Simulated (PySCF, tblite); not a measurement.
**C6H10GeN2O: geometry, infrared bands and NMR shifts**

Aim: predict the infrared bands and NMR shifts of C6H10GeN2O (`C=[C](C)[Ge@H]([C]#N)[N](C)C=O`).

Computed with tblite 0.8.0 and PySCF 2.14.0, with density-fitted response routines of our own, on a single molecule in the gas phase. Atoms are numbered from 0 throughout.

**1. The molecule as given**

20 atoms, charge 0, multiplicity 1; geometry from: force field or distance geometry start.

Bonds of the start (Å): C0–C1 1.33, C1–C2 1.47, C1–Ge3 1.91, Ge3–C4 1.93, C4–N5 1.15, Ge3–N6 1.87, N6–C7 1.47, N6–C8 1.42, C8–O9 1.25, C0–H10 1.06, C0–H11 1.09, C2–H12 1.12, C2–H13 1.11, C2–H14 1.14, Ge3–H15 1.53, C7–H16 1.11, C7–H17 1.12, C7–H18 1.11, C8–H19 1.09.

**2. Optimising the geometry with GFN2-xTB**

What the job is given:

```
{"job": {"kind": "relax", "xc": "GFN2-xTB", "basis": "xTB"}, "charge": 0, "multiplicity": 1}
C     -2.269200     0.410700     1.077300
C     -1.633000     0.060100    -0.034300
C     -2.185900     0.448300    -1.342900
Ge    -0.001100    -0.935100    -0.036300
C      0.148600    -1.969400     1.585600
N      0.242800    -2.575100     2.555000
N      1.505700     0.166800    -0.064300
C      2.826600    -0.482500    -0.061200
C      1.426100     1.580400    -0.079500
O      0.364200     2.234200    -0.074200
H     -1.888200     0.136000     2.028200
H     -3.191900     0.973600     0.948000
H     -3.074800    -0.192200    -1.565300
H     -1.452800     0.411500    -2.175400
H     -2.616700     1.494600    -1.197100
H      0.050200    -1.845800    -1.260700
H      2.918900    -1.053700     0.882000
H      2.817100    -1.242700    -0.889000
H      3.638700     0.265300    -0.206100
H      2.369600     2.125800    -0.092800
```

Started as:

```bash
$ OMP_NUM_THREADS=1 python probes_run.py task.json out
```

The driver reads the jobs from task.json and runs them one after another.

Output:

```text
step      E/eV     max force
  0    -807.79458    3.097
  1    -808.00985    2.962
  2    -808.09577    1.389
  3    -808.13244    2.086
  4    -808.17746    0.918
  5    -808.20692    0.407
  6    -808.23788    0.573
  7    -808.25807    0.547
  8    -808.27708    0.365
  9    -808.29361    0.263
 10    -808.30301    0.238
 11    -808.30880    0.214
 12    -808.31475    0.177
 13    -808.31964    0.169
 14    -808.32281    0.117
 15    -808.32459    0.075
 16    -808.32580    0.079
 17    -808.32672    0.062
 18    -808.32749    0.074
 19    -808.32826    0.080
 20    -808.32904    0.064
 21    -808.32971    0.054
 22    -808.33026    0.055
 23    -808.33081    0.070
 24    -808.33149    0.069
 25    -808.33223    0.067
 26    -808.33289    0.053
 27    -808.33349    0.062
 28    -808.33410    0.063
 29    -808.33475    0.081
 30    -808.33533    0.066
 31    -808.33582    0.062
 32    -808.33630    0.074
 33    -808.33686    0.072
 34    -808.33752    0.078
 35    -808.33824    0.069
 36    -808.33907    0.110
 37    -808.34013    0.129
 38    -808.34142    0.108
 39    -808.34273    0.091
 40    -808.34380    0.069
 41    -808.34462    0.089
 42    -808.34532    0.086
 43    -808.34595    0.065
 44    -808.34657    0.068
 45    -808.34735    0.104
 46    -808.34846    0.153
 47    -808.34979    0.187
 48    -808.35166    0.187
 49    -808.35370    0.157
 50    -808.35584    0.150
 51    -808.35727    0.162
 52    -808.35946    0.163
 53    -808.36101    0.127
 54    -808.36249    0.119
 55    -808.36440    0.145
 56    -808.36654    0.143
 57    -808.36797    0.168
 58    -808.37025    0.132
 59    -808.37232    0.120
 60    -808.37652    0.139
 61    -808.37886    0.137
 62    -808.38040    0.147
 63    -808.38261    0.106
 64    -808.38450    0.107
 65    -808.38851    0.135
 66    -808.39017    0.118
 67    -808.39190    0.096
 68    -808.39328    0.102
 69    -808.39497    0.135
 70    -808.39780    0.140
 71    -808.40108    0.105
 72    -808.40300    0.112
 73    -808.40436    0.090
 74    -808.40546    0.088
 75    -808.40674    0.093
 76    -808.40816    0.076
 77    -808.40894    0.073
 78    -808.40968    0.071
 79    -808.41024    0.061
 80    -808.41072    0.043
 81    -808.41108    0.040
 82    -808.41136    0.033
 83    -808.41158    0.036
 84    -808.41182    0.033
 85    -808.41214    0.041
 86    -808.41250    0.038
 87    -808.41277    0.034
 88    -808.41289    0.027
 89    -808.41296    0.020
 90    -808.41303    0.019
 91    -808.41317    0.020
 92    -808.41332    0.026
 93    -808.41347    0.024
 94    -808.41358    0.020
 95    -808.41369    0.023
 96    -808.41384    0.027
 97    -808.41404    0.030
 98    -808.41423    0.026
 99    -808.41436    0.025
100    -808.41445    0.025
101    -808.41455    0.025
102    -808.41466    0.023
103    -808.41481    0.033
104    -808.41498    0.036
105    -808.41523    0.035
106    -808.41561    0.055
107    -808.41625    0.082
108    -808.41728    0.095
109    -808.41876    0.146
110    -808.42082    0.154
111    -808.42355    0.257
112    -808.42694    0.155
113    -808.41649    0.917
114    -808.43071    0.445
115    -808.43343    0.202
116    -808.43716    0.196
117    -808.43602    0.669
118    -808.44342    0.163
119    -808.44573    0.136
120    -808.45028    0.114
121    -808.45121    0.392
122    -808.45465    0.100
123    -808.45621    0.105
124    -808.45961    0.269
125    -808.46213    0.194
126    -808.46560    0.181
127    -808.47292    0.377
128    -808.48006    0.450
129    -808.48586    0.457
130    -808.49181    0.221
131    -808.49466    0.176
132    -808.49819    0.202
133    -808.50075    0.257
134    -808.50504    0.293
135    -808.50983    0.214
136    -808.51569    0.159
137    -808.52121    0.165
138    -808.52632    0.188
139    -808.53133    0.335
140    -808.53869    0.183
141    -808.54848    0.142
142    -808.55165    0.225
143    -808.55643    0.259
144    -808.56056    0.177
145    -808.56441    0.133
146    -808.56775    0.156
147    -808.57054    0.147
148    -808.57216    0.145
149    -808.57370    0.104
150    -808.57506    0.103
151    -808.57664    0.110
152    -808.57790    0.121
153    -808.57903    0.072
154    -808.57974    0.085
155    -808.58021    0.055
156    -808.58058    0.054
157    -808.58096    0.059
158    -808.58131    0.050
159    -808.58184    0.045
160    -808.58236    0.052
161    -808.58277    0.044
162    -808.58313    0.035
163    -808.58340    0.035
164    -808.58361    0.039
165    -808.58380    0.033
166    -808.58400    0.040
167    -808.58419    0.038
168    -808.58436    0.038
169    -808.58451    0.032
170    -808.58465    0.027
171    -808.58482    0.029
172    -808.58503    0.040
173    -808.58524    0.044
174    -808.58543    0.041
175    -808.58558    0.042
176    -808.58571    0.040
177    -808.58584    0.031
178    -808.58597    0.027
179    -808.58606    0.024
180    -808.58614    0.025
181    -808.58621    0.025
182    -808.58628    0.025
183    -808.58634    0.020
184    -808.58642    0.021
185    -808.58653    0.033
186    -808.58670    0.042
187    -808.58691    0.041
188    -808.58713    0.039
189    -808.58731    0.032
190    -808.58747    0.031
191    -808.58764    0.032
192    -808.58783    0.038
193    -808.58801    0.038
194    -808.58816    0.029
195    -808.58830    0.026
196    -808.58845    0.022
197    -808.58856    0.020
198    -808.58863    0.025
199    -808.58869    0.020
200    -808.58875    0.023
201    -808.58882    0.019
202    -808.58888    0.016
203    -808.58893    0.018
204    -808.58899    0.021
205    -808.58908    0.021
206    -808.58921    0.022
207    -808.58938    0.028
208    -808.58966    0.040
209    -808.59009    0.053
210    -808.59071    0.063
211    -808.59117    0.120
212    -808.59203    0.062
213    -808.59261    0.043
214    -808.59336    0.061
215    -808.59366    0.048
216    -808.59395    0.053
217    -808.59411    0.032
218    -808.59423    0.039
219    -808.59443    0.032
220    -808.59461    0.027
221    -808.59473    0.021
222    -808.59482    0.031
223    -808.59490    0.021
224    -808.59498    0.021
225    -808.59502    0.014
226    -808.59505    0.016
227    -808.59506    0.010
228    -808.59508    0.008
```

Step by step: (not every step is listed)

| step | energy from step 0 (eV) | largest force (eV/Å) |
| --- | --- | --- |
| 0 | 0.0000 | 3.0974 |
| 1 | -0.2153 | 2.9622 |
| 2 | -0.3012 | 1.3893 |
| 3 | -0.3379 | 2.0858 |
| 4 | -0.3829 | 0.9184 |
| 5 | -0.4123 | 0.4069 |
| 6 | -0.4433 | 0.5728 |
| 7 | -0.4635 | 0.5474 |
| 8 | -0.4825 | 0.3652 |
| 29 | -0.5402 | 0.0815 |
| 50 | -0.5613 | 0.1495 |
| 71 | -0.6065 | 0.1050 |
| 92 | -0.6187 | 0.0259 |
| 113 | -0.6219 | 0.9166 |
| 134 | -0.7105 | 0.2935 |
| 155 | -0.7856 | 0.0549 |
| 176 | -0.7911 | 0.0400 |
| 197 | -0.7940 | 0.0205 |
| 218 | -0.7997 | 0.0387 |
| 223 | -0.8003 | 0.0206 |
| 224 | -0.8004 | 0.0210 |
| 225 | -0.8004 | 0.0138 |
| 226 | -0.8005 | 0.0157 |
| 227 | -0.8005 | 0.0103 |
| 228 | -0.8005 | 0.0077 |

Close pairs (by a distance rule), those that changed most:

| bond | before (Å) | after (Å) | change (Å) |
| --- | --- | --- | --- |
| N6–C8 | 1.416 | 1.321 | -0.095 |
| C1–Ge3 | 1.911 | 1.982 | +0.070 |
| C2–H14 | 1.141 | 1.088 | -0.053 |
| Ge3–N6 | 1.867 | 1.919 | +0.052 |
| C7–H17 | 1.124 | 1.093 | -0.031 |
| N6–C7 | 1.472 | 1.443 | -0.029 |
| C2–H12 | 1.118 | 1.090 | -0.028 |
| C8–O9 | 1.247 | 1.224 | -0.023 |

The final coordinates are the input of the step that follows.

**3. Harmonic vibrations with GFN2-xTB**

What the job is given:

```
{"job": {"kind": "ir", "xc": "GFN2-xTB", "basis": "xTB"}, "charge": 0, "multiplicity": 1}
C     -2.028497     0.263151     1.312057
C     -1.672946     0.184577     0.038393
C     -2.400419     0.857064    -1.074740
Ge    -0.073074    -0.885539    -0.433296
C      0.162941    -2.224923     0.957210
N      0.288580    -3.009397     1.782039
N      1.596906     0.024504    -0.178172
C      2.654994    -0.167925     0.783376
C      1.622159     0.955387    -1.114884
O      0.673899     1.051499    -1.883035
H     -1.485470    -0.252718     2.090123
H     -2.886720     0.837200     1.628042
H     -2.809224     0.108393    -1.753921
H     -1.707896     1.470487    -1.647258
H     -3.211399     1.476391    -0.697592
H     -0.000750    -1.619715    -1.751925
H      2.322233    -0.893470     1.523817
H      3.556514    -0.551636     0.299093
H      2.895779     0.770222     1.287492
H      2.497243     1.617125    -1.169855
```

Output:

```text
mode    cm-1     km/mol
  1      35.0      0.20
  2      47.0      2.48
  3      61.6      1.83
  4      82.2      5.87
  5      91.8      8.08
  6     106.9      2.23
  7     139.5      0.53
  8     161.9     29.02
  9     225.0      0.44
 10     249.1      8.45
 11     253.5     13.67
 12     300.9     15.93
 13     303.1      2.86
 14     324.1      6.41
 15     348.4     28.37
 16     397.9     36.91
 17     424.6     18.51
 18     462.2     30.50
 19     520.0      2.90
 20     610.4    166.29
 21     652.1     84.02
 22     669.0      8.33
 23     683.1      9.22
 24     901.7     33.38
 25     932.6      3.54
 26     952.0      4.01
 27    1008.2     10.99
 28    1038.2      4.07
 29    1039.7     69.32
 30    1101.5      0.74
 31    1171.8     30.30
 32    1176.2     26.34
 33    1290.2      6.75
 34    1390.1     21.41
 35    1396.8     18.25
 36    1407.3      5.28
 37    1432.7     36.28
 38    1456.0      8.51
 39    1468.1     11.60
 40    1469.5      6.09
 41    1479.3     11.62
 42    1663.5    483.84
 43    1678.0     23.92
 44    1909.2    331.42
 45    2334.9     35.36
 46    2855.2    150.61
 47    2959.0     30.51
 48    2977.2     37.36
 49    2993.3     17.16
 50    3021.6      4.22
 51    3027.4     30.73
 52    3034.4      6.98
 53    3060.4     15.25
 54    3086.2     43.18
```

Which atoms move in the most intense modes:

| cm⁻¹ | km/mol | atoms |
| --- | --- | --- |
| 610 | 166.3 | H15 82 % |
| 652 | 84.0 | H15 65 %, C7 10 % |
| 1040 | 69.3 | H16 30 %, C7 17 %, C8 16 % |
| 1664 | 483.8 | C8 63 %, O9 29 % |
| 1909 | 331.4 | H15 98 % |
| 2855 | 150.6 | H19 93 % |
| 2977 | 37.4 | H18 83 %, H17 12 % |
| 3086 | 43.2 | H11 57 %, H10 33 % |

**4. Shielding tensors: PBE0/pcSseg-1**

Same as in step 3 but for these lines:

```diff
@@ -1,2 +1,2 @@
-{"job": {"kind": "ir", "xc": "GFN2-xTB", "basis": "xTB"}, "charge": 0, "multiplicity": 1}
+{"job": {"kind": "nmr", "xc": "PBE0", "basis": "pcSseg-1"}, "charge": 0, "multiplicity": 1}
 C     -2.028497     0.263151     1.312057
```

Level: GIAO PBE0/pcSseg-1 NMR shielding, non-relativistic, gas phase.

Output:

```text
coarse grid: 78640 points
cycle   1  E = -2495.1443171175  dE =  6.993e-01  |g| = 1.248e+00  |ddm| = 4.231e+00
cycle   2  E = -2494.4598694382  dE =  6.844e-01  |g| = 2.190e+00  |ddm| = 2.274e+00
cycle   3  E = -2495.3040811898  dE = -8.442e-01  |g| = 5.382e-01  |ddm| = 1.856e+00
cycle   4  E = -2495.3570608489  dE = -5.298e-02  |g| = 1.212e-01  |ddm| = 3.996e-01
cycle   5  E = -2495.3590384982  dE = -1.978e-03  |g| = 5.442e-02  |ddm| = 1.014e-01
cycle   6  E = -2495.3595844689  dE = -5.460e-04  |g| = 1.398e-02  |ddm| = 3.937e-02
cycle   7  E = -2495.3596121295  dE = -2.766e-05  |g| = 7.786e-03  |ddm| = 1.303e-02
cycle   8  E = -2495.3596245946  dE = -1.247e-05  |g| = 1.431e-03  |ddm| = 5.075e-03
cycle   9  E = -2495.3596250203  dE = -4.256e-07  |g| = 4.216e-04  |ddm| = 1.449e-03
final grid: 167200 points
cycle  10  E = -2495.3597043071  dE = -3.404e-08  |g| = 8.236e-04  |ddm| = 2.623e-03
cycle  11  E = -2495.3597038231  dE =  4.840e-07  |g| = 1.709e-03  |ddm| = 1.844e-03
cycle  12  E = -2495.3597044588  dE = -6.357e-07  |g| = 1.317e-04  |ddm| = 1.253e-03
cycle  13  E = -2495.3597044624  dE = -3.580e-09  |g| = 3.020e-05  |ddm| = 1.082e-04
cycle  14  E = -2495.3597044626  dE = -1.946e-10  |g| = 9.382e-06  |ddm| = 3.026e-05
converged SCF energy = -2495.3597044626

GIAO shielding tensors (ppm)
atom      isotropic    diamagn.    paramagn.     s11        s22        s33       span
  0 C       51.252     255.051    -203.799    -62.606     66.980    149.381    211.987
  1 C       32.483     265.983    -233.500    -74.490     20.169    151.772    226.261
  2 C      159.300     245.624     -86.325    143.754    147.154    186.991     43.236
  3 Ge    1458.418    2756.614   -1298.196   1343.559   1465.278   1566.416    222.857
  4 C       61.881     265.325    -203.445    -54.034    -50.782    290.458    344.492
  5 N      -94.444     339.447    -433.891   -295.069   -286.253    297.990    593.059
  6 N      121.552     340.210    -218.658      8.431    132.998    223.227    214.796
  7 C      157.506     243.140     -85.634    136.956    146.634    188.927     51.971
  8 C       12.271     248.960    -236.689    -62.025      9.272     89.565    151.589
  9 O      -75.417     405.255    -480.672   -285.481   -179.194    238.424    523.905
 10 H       25.727      34.194      -8.467     22.732     23.490     30.958      8.225
 11 H       25.460      31.094      -5.634     22.675     24.689     29.017      6.342
 12 H       29.551      28.070       1.481     25.411     28.107     35.135      9.724
 13 H       28.705      29.825      -1.120     22.801     30.013     33.300     10.499
 14 H       29.686      28.883       0.803     25.739     27.805     35.514      9.775
 15 H       25.970      29.021      -3.051     19.825     20.997     37.088     17.264
 16 H       28.179      30.836      -2.657     22.695     29.512     32.332      9.637
 17 H       28.594      27.716       0.879     23.692     26.118     35.973     12.280
 18 H       28.497      29.624      -1.127     23.957     26.351     35.183     11.226
 19 H       23.400      28.855      -5.454     20.115     23.209     26.877      6.763
```

It took 66 s on 1 thread of Arm Neoverse V2, shared host; peak memory 1.2 GiB.

The references, computed at this level on geometries of the same kind, shield at (ppm): ¹H TMS 31.72, ¹³C TMS 186.9, ¹⁵N NH3 267.7, ¹⁷O H2O 336.1, ⁷³Ge GeMe4 1331. Their shielding less the atom's gives the shift. The references are single molecules in the gas phase, so shifts against H2O, NH3, PH3, H3PO4 or CFCl3 are not on the usual liquid scales and can be off by tens of ppm. Atoms listed in one row are averaged.

| atoms | environment | σ (ppm) | δ (ppm) |
| --- | --- | --- | --- |
| C8 | amide carbonyl carbon | 12.3 | 174.7 |
| C1 | fully substituted alkene carbon | 32.5 | 154.4 |
| C0 | terminal =CH2 carbon | 51.3 | 135.7 |
| C4 | nitrile carbon | 61.9 | 125.0 |
| C7 | methyl carbon bonded to N | 157.5 | 29.4 |
| C2 | allylic methyl carbon | 159.3 | 27.6 |
| H19 | hydrogen on an amide carbonyl carbon | 23.40 | 8.32 |
| H11 | hydrogen on a terminal =CH2 carbon | 25.46 | 6.26 |
| H10 | hydrogen on a terminal =CH2 carbon | 25.73 | 5.99 |
| H15 | hydrogen on a germanium bonded to 2 C, N | 25.97 | 5.75 |
| H16, H17, H18 | hydrogen on a methyl carbon bonded to N | 28.42 | 3.29 |
| H12, H13, H14 | hydrogen on an allylic methyl carbon | 29.31 | 2.40 |
| Ge3 | germanium bonded to 2 C, N, H | 1458 | -127 |
| N5 | nitrile nitrogen | -94.4 | 362.2 |
| N6 | amide-type nitrogen | 121.6 | 146.2 |
| O9 | amide-type carbonyl oxygen | -75.4 | 411.5 |

The run also stored atomic charges by several schemes (e):

| atoms | Mulliken | IAO | Hirshfeld | ESP fit |
| --- | --- | --- | --- | --- |
| C0 | -0.06 | -0.30 | -0.10 | -0.63 |
| C1 | -0.69 | -0.19 | -0.06 | 0.29 |
| C2 | -0.15 | -0.42 | -0.12 | -0.48 |
| Ge3 | 1.06 | 0.86 | 0.45 | 0.21 |
| C4 | -0.21 | -0.15 | -0.04 | 0.20 |
| N5 | -0.24 | -0.21 | -0.21 | -0.41 |
| N6 | -0.84 | -0.38 | -0.13 | -0.07 |
| C7 | -0.06 | -0.31 | -0.06 | -0.47 |
| C8 | 0.49 | 0.30 | 0.13 | 0.34 |
| O9 | -0.49 | -0.51 | -0.25 | -0.51 |

Mayer bond orders: C0–C1 1.95, C1–C2 1.05, C1–Ge3 0.85, Ge3–C4 0.75, C4–N5 2.94, Ge3–N6 0.63, N6–C7 0.92, N6–C8 1.24, C8–O9 1.69.

**5. What came out**

| quantity | value |
| --- | --- |
| strongest single infrared mode (GFN2-xTB) | 1664 cm⁻¹, 484 km/mol |
| zero-point energy (GFN2-xTB) | 91.3 kcal/mol |
| ¹³C shifts against TMS (PBE0/pcSseg-1) | 174.7, 154.4, 135.7, 125.0, 29.4, 27.6 ppm |
| ¹H shifts against TMS (PBE0/pcSseg-1, means over atoms taken as alike) | 8.32, 6.26, 5.99, 5.75, 3.29, 2.40 ppm |
| ⁷³Ge shifts against GeMe4 (PBE0/pcSseg-1) | -127 ppm |
| ¹⁵N shifts against NH3 (PBE0/pcSseg-1) | 362.2, 146.2 ppm |
| ¹⁷O shifts against H2O (PBE0/pcSseg-1) | 411.5 ppm |

In words: The optimisation took 228 steps and gained 0.801 eV; among the close pairs (by a distance rule), N6–C8 changed most, from 1.416 to 1.321 Å. No mode is imaginary among the 54: a minimum at this level. The strongest single mode, at 1664 cm⁻¹, moves mainly C8. Unscaled tight-binding wavenumbers are off by several per cent, some by more. Its intensities can rank the bands wrongly. At PBE0/pcSseg-1: The largest span, 593 ppm, is at N5, where the paramagnetic term is -434 ppm. Spin-orbit coupling is left out, which matters for shieldings and couplings at and beside the heavy atoms.
